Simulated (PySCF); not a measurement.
# EsH₂: relaxation and vibrations of the doublet

Aim: relax EsH₂ as a doublet from a hand-made linear geometry, check by its vibrations whether the end is a minimum, and collect its spectrum and constants.

Method: PBE0, basis Es Stuttgart RSC 1997 with ECP60, H def2-TZVP, scalar-relativistic core potentials, no spin–orbit coupling, density fitting; program: PySCF 2.14.0.

## (1) Where the work starts

3 atoms, charge 0, spin multiplicity 2.

Bond lengths: Es1–H2 1.970 Å, Es1–H3 1.970 Å. Angles: H2–Es1–H3 180.0°.

```xyz
3
charge 0 multiplicity 2
Es    0.0000    0.0000    0.0000
H     0.0000    0.0000    1.9700
H     0.0000    0.0000   -1.9700
```

## (2) Linear start, doublet: relaxation

The steps below are one call of a driver around PySCF. For each, scf.py gives the equivalent set-up of the SCF; relaxations use the driver's own optimiser. Before each start the driver seeks the lowest SCF state from one or more starting densities and follows internal instabilities, so scf.py alone need not reach the same state.

The program finds D∞h symmetry in the start, which this walk keeps.

Input file scf.py:

```python
from pyscf import gto, scf, dft
mol = gto.M(atom='''
Es     0.000000     0.000000     0.000000
H      0.000000     0.000000     1.970000
H      0.000000     0.000000    -1.970000''',
    basis={'Es': 'Stuttgart RSC 1997', 'H': 'def2-TZVP'},
    ecp={'Es': 'Stuttgart RSC 1997'},
    charge=0, spin=1)
mf = dft.UKS(mol, xc='PBE0')
mf.grids.atom_grid = (50, 194)
aux = {'Es': 'AutoAux', 'H': 'def2-universal-JKFIT'}  # AutoAux: made from the orbital basis
mf = mf.density_fit(auxbasis=aux)
mf.kernel()
```

Energy and gradient, step by step:

```csv
step,energy (Eh),change (kJ/mol),largest symmetric gradient (Eh/bohr)
0,-784.645776,0.00,0.02749
1,-784.651921,-16.13,0.01351
2,-784.654193,-22.10,0.00299
3,-784.654327,-22.45,0.00038
4,-784.654329,-22.46,0.00001
```

The walk ran for 15 s (4 threads, shared host).

Geometry (Å) and forces (eV/Å) at some steps:

```
step 0
Es   0.000   0.000   0.000   0.000   0.000   0.000
H    0.000   0.000   1.970   0.005   0.007   1.414
H    0.000   0.000  -1.970  -0.005  -0.007  -1.414
step 1
Es   0.000   0.000   0.000   0.000   0.000   0.000
H    0.000   0.000   2.050   0.004   0.006   0.695
H    0.000   0.000  -2.050  -0.004  -0.006  -0.695
step 2
Es   0.000   0.000   0.000   0.000   0.000   0.000
H    0.000   0.000   2.125   0.004   0.006   0.154
H    0.000   0.000  -2.125  -0.004  -0.006  -0.154
step 3
Es   0.000   0.000   0.000   0.000   0.000   0.000
H    0.000   0.000   2.146   0.004   0.005   0.020
H    0.000   0.000  -2.146  -0.004  -0.005  -0.020
step 4
Es   0.000   0.000   0.000   0.000   0.000   0.000
H    0.000   0.000   2.149   0.003   0.005   0.001
H    0.000   0.000  -2.149  -0.003  -0.005  -0.001
```

It settles in D∞h symmetry, 22.5 kJ/mol below the start, after 4 steps: Es–H 2.149 Å (×2); H–Es–H 180.0°.

## (3) Vibrations and properties at this point

On the finer grid the gradient is checked again; gradients at displacements of ±0.01 bohr then give force constants and infrared intensities.

scf.py: that of step 2 with these lines changed.

```diff
@@ -4,2 +4,2 @@
-H      0.000000     0.000000     1.970000
-H      0.000000     0.000000    -1.970000''',
+H      0.000000    -0.000000     2.148938
+H      0.000000     0.000000    -2.148938''',
@@ -10 +10 @@
-mf.grids.atom_grid = (50, 194)
+mf.grids.atom_grid = (75, 302)
```

The driver hands on the density of the step before, so the log starts near convergence.

Log of the central SCF (cycles and frontier levels):

```text
init E= -784.653893998015
[... the frontier-level lines of each cycle are left out ...]
cycle= 1 E= -784.653893998118  delta_E= -1.03e-10  |g|= 5.8e-06  |ddm|= 1.67e-05
cycle= 2 E= -784.653893998203  delta_E= -8.49e-11  |g|= 1.4e-05  |ddm|= 2.25e-05
cycle= 3 E= -784.653893998245  delta_E= -4.24e-11  |g|= 3.57e-06  |ddm|= 1.3e-05
Extra cycle  E= -784.65389399834  delta_E= -9.49e-11  |g|= 3.51e-06  |ddm|= 1.5e-05
converged SCF energy = -784.65389399834  <S^2> = 1.7500925  2S+1 = 2.8284925
```

The whole step took 33 s.

Geometry: D∞h; Es–H 2.149 Å (×2); H–Es–H 180.0°.

Modes, for the most abundant isotopes:

| ω (cm⁻¹) | IR (km/mol) | type |
| --- | --- | --- |
| 436i | 776 | bend |
| 429i | 772 | bend |
| 1114 | 1115 | stretch |
| 1284 | 0.0 | stretch |

With 2 modes imaginary (up to 436i cm⁻¹) this point is a saddle.

Here the density breaks the symmetry of the frame, and no labels are given; pairs that should be degenerate can split.

Constants and moments:

```
Dipole moment                                                   : 0.00 D
Highest occupied level                                          : -4.97 eV
Lowest empty level                                              : -1.94 eV
Rotational constants                                            : 1.811 cm⁻¹
Zero-point energy (real modes)                                  : 14.3 kJ/mol
Principal polarisabilities                                      : 33.8, 33.8, 83.0 bohr³
Principal traceless quadrupole moments about the centre of mass : -29.26, 14.59, 14.66 D Å
Spin squared ⟨S²⟩                                               : 1.750
```

Populations by atom (charges in e):

```json
{"atom": "Es1", "Mulliken": "0.90", "Löwdin": "0.90", "polar tensor": "1.34", "spin (Mulliken)": "0.97", "Mayer order to Es1": "–"}
{"atom": "H2,3", "Mulliken": "-0.45", "Löwdin": "-0.45", "polar tensor": "-0.67", "spin (Mulliken)": "0.02", "Mayer order to Es1": "0.67"}
```

Mulliken populations on Es1 (outside its core potential): s 4.67, p 12.14, d 10.24, f 11.05.

## (4) Following the imaginary mode

The start is the last point, displaced along its most imaginary mode.

The program finds C2v symmetry in the start, which this walk keeps.

scf.py: that of step 3 with these lines changed.

```diff
@@ -3,3 +3,3 @@
-Es     0.000000     0.000000     0.000000
-H      0.000000    -0.000000     2.148938
-H      0.000000     0.000000    -2.148938''',
+Es    -0.000913    -0.000294    -0.000000
+H      0.114216     0.036805     2.148938
+H      0.114217     0.036805    -2.148938''',
@@ -10 +10 @@
-mf.grids.atom_grid = (75, 302)
+mf.grids.atom_grid = (50, 194)
```

Energy and gradient, step by step:

```csv
step,energy (Eh),change (kJ/mol),largest symmetric gradient (Eh/bohr)
0,-784.654703,0.00,0.00302
1,-784.655510,-2.12,0.00503
2,-784.657485,-7.30,0.00660
3,-784.660521,-15.28,0.00806
4,-784.663021,-21.84,0.01640
5,-784.665132,-27.38,0.01275
6,-784.669186,-38.02,0.00490
7,-784.672191,-45.91,0.00385
8,-784.672676,-47.19,0.00257
9,-784.672739,-47.35,0.00021
10,-784.672740,-47.36,0.00000
```

The walk took 44 s.

After 10 steps and 47.4 kJ/mol it ends at C2v: Es–H 2.030 Å (×2); H–Es–H 109.8°.

## (5) Hessian and properties

As before: finer grid, then central differences.

scf.py: that of step 4 with these lines changed.

```diff
@@ -3,3 +3,3 @@
-Es    -0.000913    -0.000294    -0.000000
-H      0.114216     0.036805     2.148938
-H      0.114217     0.036805    -2.148938''',
+Es    -0.008806    -0.002838    -0.000000
+H      1.101312     0.354884     1.660973
+H      1.101313     0.354884    -1.660973''',
@@ -10 +10 @@
-mf.grids.atom_grid = (50, 194)
+mf.grids.atom_grid = (75, 302)
```

Log of the central SCF (cycles and frontier levels):

```text
init E= -784.672251248921
[... the frontier-level lines of each cycle are left out ...]
cycle= 1 E= -784.672251248962  delta_E= -4.14e-11  |g|= 4.07e-06  |ddm|= 1.18e-05
Extra cycle  E= -784.672251249011  delta_E= -4.85e-11  |g|= 9.72e-06  |ddm|= 1.57e-05
converged SCF energy = -784.672251249011  <S^2> = 1.7521543  2S+1 = 2.82995
```

The whole step took 56 s.

Geometry: C2v; Es–H 2.030 Å (×2); H–Es–H 109.8°.

Modes, for the most abundant isotopes:

| ω (cm⁻¹) | IR (km/mol) | μ (u) | type |
| --- | --- | --- | --- |
| 507 | 96.5 | 1.01 | bend |
| 1319 | 712 | 1.01 | stretch |
| 1330 | 295 | 1.01 | stretch |

No imaginary mode, so this is a minimum.

The SCF density has lower symmetry than the nuclear frame, so the modes carry no labels.

Properties at this point:

```
Dipole moment                                                   : 5.53 D
Highest occupied level                                          : -5.30 eV
Lowest empty level                                              : -1.39 eV
Rotational constants                                            : 6.197, 3.031, 2.036 cm⁻¹
Zero-point energy                                               : 18.9 kJ/mol
Principal polarisabilities                                      : 26.8, 50.0, 70.9 bohr³
Principal traceless quadrupole moments about the centre of mass : -12.36, 0.52, 11.84 D Å
Entropy at 298.15 K and 1 bar (electronic part: spin only)      : 249.4 J/(mol K)
Heat capacity Cp at 298.15 K                                    : 39.6 J/(mol K)
Enthalpy at 298.15 K above 0 K                                  : 10.54 kJ/mol
Rotational symmetry number                                      : 2
Spin squared ⟨S²⟩                                               : 1.752
```

Populations by atom (charges in e):

| atom | Mulliken | Löwdin | polar tensor | spin (Mulliken) | Mayer order to Es1 |
| --- | --- | --- | --- | --- | --- |
| Es1 | 0.76 | 0.65 | 1.05 | 1.00 | – |
| H2,3 | -0.38 | -0.32 | -0.52 | 0.00 | 0.81 |

Mulliken populations on Es1 (outside its core potential): s 4.78, p 12.05, d 10.44, f 10.96.

## (6) The points found, side by side

| spin | group | bonds | imaginary modes (cm⁻¹) | ΔE (kJ/mol) | with zero-point energy |
| --- | --- | --- | --- | --- | --- |
| broken-symmetry (Ms = 1/2) | C2v (density of lower symmetry) | Es–H 2.030 Å (×2) | none | 0.0 | 0.0 |
| broken-symmetry (Ms = 1/2) | D∞h (density of lower symmetry) | Es–H 2.149 Å (×2) | 436i, 429i | 48.2 | – |

## (7) Summary of results

| quantity | value |
| --- | --- |
| minimum | broken-symmetry (Ms = 1/2), C2v |
| geometry | Es–H 2.030 Å (×2); H–Es–H 109.8° |
| wavenumbers (cm⁻¹) | 507, 1319, 1330 |
| dipole moment | 5.53 D |
| highest occupied, lowest empty level (either spin) | -5.30, -1.39 eV |
| polar-tensor charge of Es1 | +1.05 e |
| zero-point energy | 18.9 kJ/mol |
| entropy at 298.15 K | 249.4 J/(mol K) |
| ⟨S²⟩ | 1.752 |

From D∞h at the start the molecule goes to a C2v minimum, after a first stop at a second-order saddle point 48.2 kJ/mol higher, from which it was pushed off along an imaginary mode. The determinant is spin-contaminated (⟨S²⟩ = 1.75 against 0.75), so it is no pure spin state. In the infrared the band at 1319 cm⁻¹ (stretch) leads. With 5.5 D the molecule is strongly polar. Only this shape and spin were tried, so other structures or states may lie lower. The determinant is spin-contaminated (⟨S²⟩ = 1.75, pure value 0.75). The SCF density has lower symmetry than the nuclear frame. One determinant may miss the lowest occupation of an open d or f shell. With an element this heavy the missing spin–orbit coupling can shift these numbers.

The search up to here ran for 4.3 min (4 threads, shared host).
